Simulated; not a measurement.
# CH5NOSi: molecular dynamics, part 2 of 2

Purpose: to follow the molecule's vibrations and see whether its bonds hold. The start is relaxed first. Runs: 143 steps of 0.5 fs at constant energy, with velocities drawn for 700 K; 150 steps of 1 fs under a Nosé-Hoover thermostat at 100 K. SMILES of the start: C[Si](N)=O.

RKS B3LYP-D4/def2-SVP.

## Step 7: Run 2

150 steps of 1 fs under a Nosé-Hoover thermostat at 100 K, starting from the last frame of an earlier run, with new velocities.

Contents of input.yaml:

```yaml
crystal:
  periodic: [false, false, false]
  atoms:
    - { symbol: C, position_ang: [-0.801421, 0.915827, -0.60482] }
    - { symbol: Si, position_ang: [0.476718, -0.485391, -0.466309] }
    - { symbol: "N", position_ang: [0.639669, -0.864095, 1.212185] }
    - { symbol: O, position_ang: [1.210321, -1.191328, -1.595362] }
    - { symbol: H, position_ang: [-0.679003, 1.350998, -1.609642] }
    - { symbol: H, position_ang: [-0.579259, 1.778279, 0.092987] }
    - { symbol: H, position_ang: [-1.937667, 0.682272, -0.475864] }
    - { symbol: H, position_ang: [0.763373, -0.222383, 1.959736] }
    - { symbol: H, position_ang: [1.245572, -1.696056, 1.35315] }
basis:
  gaussian: { orbitals: def2-SVP }
hamiltonian:
  xc: b3lyp
  dispersion: d4
md:
  timestep: 1.0
  n_steps: 150
  ensemble: nvt_nose_hoover
  temperature: 100.0
  initial_velocities: maxwell_boltzmann
  seed: 685477
```

Run with:

```bash
> dft run input.yaml --threads 1 --pin off --max-ram 2048MiB --backend cpu --events-out ev --progress --plain --runs-dir out
```

Standard output (excerpt; [...] marks lines left out):

```text
Warning: RAYON_NUM_THREADS=1 ignored (pool sized by the plan → 1); use --threads N
[...]
Functional definition: B3LYP
[...]
908 factors; integrals over basis functions are off by at most 3.2e-4 eV
[...]
mean field -12528.62122227 eV, -460.4183377139 hartree, gradient 2.7e-5 eV, S^2 0.000000; 0 other end points of the search recorded, 0 dependent functions left out
[...]
reference -12528.62144801 eV, -460.4183460096 hartree; 20, 20 occupied and 65, 65 virtual orbitals, 908 factors
md step     0: t =     0.00 fs  T =   100.0 K  F+E_penalty+E_count = -12528.88666102 eV  E_kin = 0.090482 eV  conserved = -12528.79617902 eV  (25 SCF iters)
[...]
md step    19: t =    19.00 fs  T =   269.4 K  F+E_penalty+E_count = -12529.05651332 eV  E_kin = 0.243799 eV  conserved = -12528.80107641 eV  (26 SCF iters, 3 dispersion substeps)
[...]
md step    38: t =    38.00 fs  T =   137.3 K  F+E_penalty+E_count = -12528.96335387 eV  E_kin = 0.124255 eV  conserved = -12528.80045309 eV  (27 SCF iters, 3 dispersion substeps)
[...]
md step    57: t =    57.00 fs  T =   222.0 K  F+E_penalty+E_count = -12529.06855215 eV  E_kin = 0.200828 eV  conserved = -12528.80172712 eV  (27 SCF iters, 3 dispersion substeps)
[...]
md step    74: t =    74.00 fs  T =   205.4 K  F+E_penalty+E_count = -12529.09261763 eV  E_kin = 0.185849 eV  conserved = -12528.80290098 eV  (26 SCF iters, 3 dispersion substeps)
md step    75: t =    75.00 fs  T =   167.2 K  F+E_penalty+E_count = -12529.05735476 eV  E_kin = 0.151276 eV  conserved = -12528.80030599 eV  (27 SCF iters, 3 dispersion substeps)
```

## Step 8: The output, continued: dynamics from the last frame of an earlier run

The log, continued (excerpt; [...] marks lines left out):

```text
md step    76: t =    76.00 fs  T =   141.6 K  F+E_penalty+E_count = -12529.03447619 eV  E_kin = 0.128133 eV  conserved = -12528.79900782 eV  (27 SCF iters, 3 dispersion substeps)
[...]
md step    94: t =    94.00 fs  T =    95.4 K  F+E_penalty+E_count = -12529.01420752 eV  E_kin = 0.086307 eV  conserved = -12528.80143215 eV  (26 SCF iters, 3 dispersion substeps)
[...]
md step   112: t =   112.00 fs  T =   176.2 K  F+E_penalty+E_count = -12529.10415995 eV  E_kin = 0.159469 eV  conserved = -12528.80233063 eV  (27 SCF iters, 3 dispersion substeps)
[...]
md step   130: t =   130.00 fs  T =   108.9 K  F+E_penalty+E_count = -12529.05620509 eV  E_kin = 0.098502 eV  conserved = -12528.80004495 eV  (26 SCF iters, 3 dispersion substeps)
[...]
Total energy: -12529.12546152 eV, -460.4368681644 hartree
Atom 0 at    -0.755757     0.928737    -0.592172 Å, force     0.061478    -0.337894    -0.549397 eV/Å
Atom 1 at     0.461441    -0.509156    -0.451526 Å, force     0.386316     0.273732    -0.726942 eV/Å
Atom 2 at     0.694491    -0.795956     1.210432 Å, force     0.209592    -0.583641     0.134569 eV/Å
Atom 3 at     1.183488    -1.198359    -1.645998 Å, force    -0.499031     0.343646     0.996893 eV/Å
Atom 4 at    -0.478429     1.554239    -1.487963 Å, force    -0.373143    -0.447831     0.696992 eV/Å
Atom 5 at    -0.781750     1.539763     0.327762 Å, force    -0.002734    -0.032006    -0.191696 eV/Å
Atom 6 at    -1.759951     0.461744    -0.747690 Å, force     0.326197     0.464985    -0.054775 eV/Å
Atom 7 at     0.075074    -0.445423     1.938469 Å, force     0.109355     0.060101    -0.146679 eV/Å
Atom 8 at     1.303689    -1.544155     1.555255 Å, force    -0.218030     0.258908    -0.158964 eV/Å
Dipole moment:    -0.459459     0.311252     0.874003 e Å
```

It took 8.1 min on 1 thread of Intel Xeon Platinum 8488C (Sapphire Rapids), shared host; peak memory 0.17 GiB.

## Step 9: Frames and traces

One step in 11; energies are changes from step 0:

```tsv
time (fs)	T (K)	potential energy change (meV/atom)	conserved energy change (meV/atom)
0.0	100	0.0	0.00
11.0	289	-19.8	-0.38
22.0	205	-12.4	-0.17
33.0	195	-13.5	-0.46
44.0	107	-6.0	-0.29
55.0	194	-16.8	-0.46
66.0	207	-20.9	-0.45
77.0	148	-17.4	-0.49
88.0	121	-16.2	-0.60
99.0	118	-16.7	-0.50
110.0	173	-23.6	-0.69
121.0	128	-20.1	-0.57
132.0	120	-20.5	-0.77
143.0	132	-22.1	-0.68
150.0	169	-26.5	-0.81
```

time (fs), T (K) and a bar:
```
      0.0        100 #
      7.0        318 ##############################
     13.0        314 #############################
     20.0        238 ####################
     26.0        179 ############
     33.0        195 ##############
     39.0        137 ######
     46.0        173 ###########
     52.0        209 ################
     59.0        216 #################
     65.0        216 #################
     72.0        204 ###############
     78.0        163 ##########
     85.0        128 #####
     91.0        113 ###
     98.0         89 
    104.0        175 ###########
    111.0        182 ############
    117.0        176 ###########
    124.0        132 ######
    130.0        109 ###
    137.0         91 
    143.0        132 ######
    150.0        169 ###########
```

Maxima of the velocity power spectrum (cm⁻¹, relative height; resolution about 440 cm⁻¹): 330 (100), 780 (92), 1280 (40), 3110 (67).

## Step 10: Positions and forces

Extended XYZ, with forces in eV/Å:

```xyz
9
time_fs=19.0 T=269 dE=-0.1699
C    -0.732    0.915   -0.592   -0.900   -0.992    1.370
Si    0.452   -0.502   -0.462    0.923   -0.029   -0.386
N     0.674   -0.825    1.187    0.100   -0.243   -0.058
O     1.198   -1.181   -1.617   -0.036   -0.208   -0.085
H    -0.696    1.449   -1.526    0.004    0.271   -0.682
H    -0.548    1.597    0.266   -0.304   -0.082   -0.309
H    -1.735    0.392   -0.462    0.635    0.913   -0.148
H     0.101   -0.277    1.806   -0.085    0.061    0.654
H     1.275   -1.514    1.649   -0.337    0.310   -0.355
9
time_fs=38.0 T=137 dE=-0.0767
C    -0.753    0.903   -0.550    1.680   -0.171   -0.600
Si    0.479   -0.502   -0.461   -0.011   -0.210   -0.951
N     0.653   -0.760    1.215    0.428   -0.605   -0.340
O     1.191   -1.212   -1.661   -0.541    0.703    1.394
H    -0.553    1.392   -1.497   -0.067    0.479   -0.497
H    -0.578    1.596    0.262    0.009    0.387    0.481
H    -1.756    0.578   -0.562   -1.655   -0.559    0.077
H    -0.152   -0.714    1.839    0.249    0.107    0.013
H     1.332   -1.472    1.466   -0.092   -0.130    0.423
9
time_fs=56.0 T=221 dE=-0.1797
C    -0.761    0.916   -0.607   -0.490    0.938   -0.148
Si    0.479   -0.487   -0.470   -0.556    0.463    1.303
N     0.697   -0.827    1.212   -0.642    0.476   -0.794
O     1.175   -1.205   -1.607    0.633   -0.536   -0.874
H    -0.698    1.581   -1.527    0.281   -0.808    0.837
H    -0.688    1.563    0.295    0.199   -0.028   -0.281
H    -1.817    0.582   -0.577    0.211   -0.322   -0.115
H    -0.039   -0.519    1.848    0.304   -0.054    0.107
H     1.266   -1.578    1.581    0.059   -0.130   -0.035
9
time_fs=75.0 T=167 dE=-0.1707
C    -0.762    0.918   -0.605   -1.216   -0.055   -0.889
Si    0.461   -0.459   -0.453    0.092    0.108    0.308
N     0.678   -0.875    1.166   -0.213    0.701    0.844
O     1.185   -1.208   -1.574   -0.047   -0.098   -0.384
H    -0.532    1.387   -1.602   -0.349    0.018    0.765
H    -0.850    1.670    0.215    0.274   -0.367   -0.416
H    -1.795    0.422   -0.711    1.131    0.601    0.086
H     0.555   -0.255    1.979   -0.097   -0.446   -0.557
H     1.254   -1.670    1.369    0.426   -0.462    0.244
9
time_fs=94.0 T=95 dE=-0.1275
C    -0.801    0.930   -0.681    0.231   -1.299    1.334
Si    0.469   -0.441   -0.434    0.217   -0.799   -1.105
N     0.684   -0.919    1.200   -0.310    1.493    0.425
O     1.176   -1.214   -1.583   -0.377    0.465    0.654
H    -0.580    1.512   -1.548    0.159    0.563   -0.894
H    -0.714    1.522    0.231   -0.315    0.571    0.209
H    -1.817    0.491   -0.731    0.217    0.150   -0.045
H     0.717   -0.250    1.993   -0.277   -0.574   -0.651
H     1.351   -1.653    1.344    0.456   -0.569    0.073
9
time_fs=112.0 T=176 dE=-0.2175
C    -0.769    0.929   -0.635    0.448    0.161   -0.235
Si    0.470   -0.462   -0.437   -0.096    0.366    0.189
N     0.715   -0.886    1.178   -0.885    0.971    1.018
O     1.155   -1.203   -1.585    0.125   -0.112   -0.371
H    -0.566    1.447   -1.576    0.311    0.094   -0.289
H    -0.913    1.714    0.120    0.152   -0.268    0.346
H    -1.715    0.445   -0.831   -0.860   -0.339    0.090
H     0.271   -0.442    2.000    0.280   -0.237   -0.773
H     1.353   -1.599    1.466    0.524   -0.636    0.026
9
time_fs=131.0 T=109 dE=-0.1719
C    -0.750    0.883   -0.633   -0.201    1.875   -0.294
Si    0.471   -0.479   -0.446   -0.322   -0.058    0.517
N     0.721   -0.814    1.214   -0.678   -0.026    0.183
O     1.143   -1.188   -1.612    0.589   -0.437   -0.536
H    -0.474    1.546   -1.526   -0.231   -0.874    0.934
H    -0.705    1.553    0.274   -0.234   -0.480   -0.595
H    -1.803    0.565   -0.804    0.408   -0.038    0.169
H    -0.034   -0.691    1.902    0.426    0.200   -0.351
H     1.294   -1.605    1.480    0.245   -0.164   -0.027
9
time_fs=150.0 T=169 dE=-0.2386
C    -0.756    0.929   -0.592    0.061   -0.338   -0.549
Si    0.461   -0.509   -0.452    0.386    0.274   -0.727
N     0.695   -0.796    1.210    0.210   -0.584    0.135
O     1.183   -1.198   -1.646   -0.499    0.344    0.997
H    -0.478    1.554   -1.488   -0.373   -0.448    0.697
H    -0.782    1.540    0.328   -0.003   -0.032   -0.192
H    -1.760    0.462   -0.748    0.326    0.465   -0.055
H     0.075   -0.445    1.938    0.109    0.060   -0.147
H     1.304   -1.544    1.555   -0.218    0.259   -0.159
```

On run 2: The conserved energy strays from its start by at most 0.95 meV/atom, 5.5 % of the mean kinetic energy, which is poor: the step of 1 fs is too long for the fastest motion. No bond forms or breaks.

## Step 11: What came out

This closing draws on all 2 parts.

```
                                     quantity                                    value
                      relaxation of the start                  5 moves, 0.047 eV lower
                                run 1: length                      143 steps of 0.5 fs
      run 1: temperature, first and last step                            700 and 351 K
              run 1: temperature, second half            mean 364 K, from 263 to 496 K
         run 1: potential energy, second half  +34 meV/atom from this run's first step
    run 1: largest change of the total energy                            0.51 meV/atom
                run 1: bonds formed or broken                                        0
                                run 2: length                        150 steps of 1 fs
      run 2: temperature, first and last step                            100 and 169 K
              run 2: temperature, second half             mean 136 K, from 62 to 203 K
         run 2: potential energy, second half  -20 meV/atom from this run's first step
run 2: largest change of the conserved energy                            0.95 meV/atom
                run 2: bonds formed or broken                                        0
```

In words: Mean temperatures of the second halves: 364 K, 136 K. No bond formed or broke in any run. 150 fs on 9 atoms is far too short and small for converged averages. The nuclei move classically, without zero-point motion, which matters most for hydrogen.
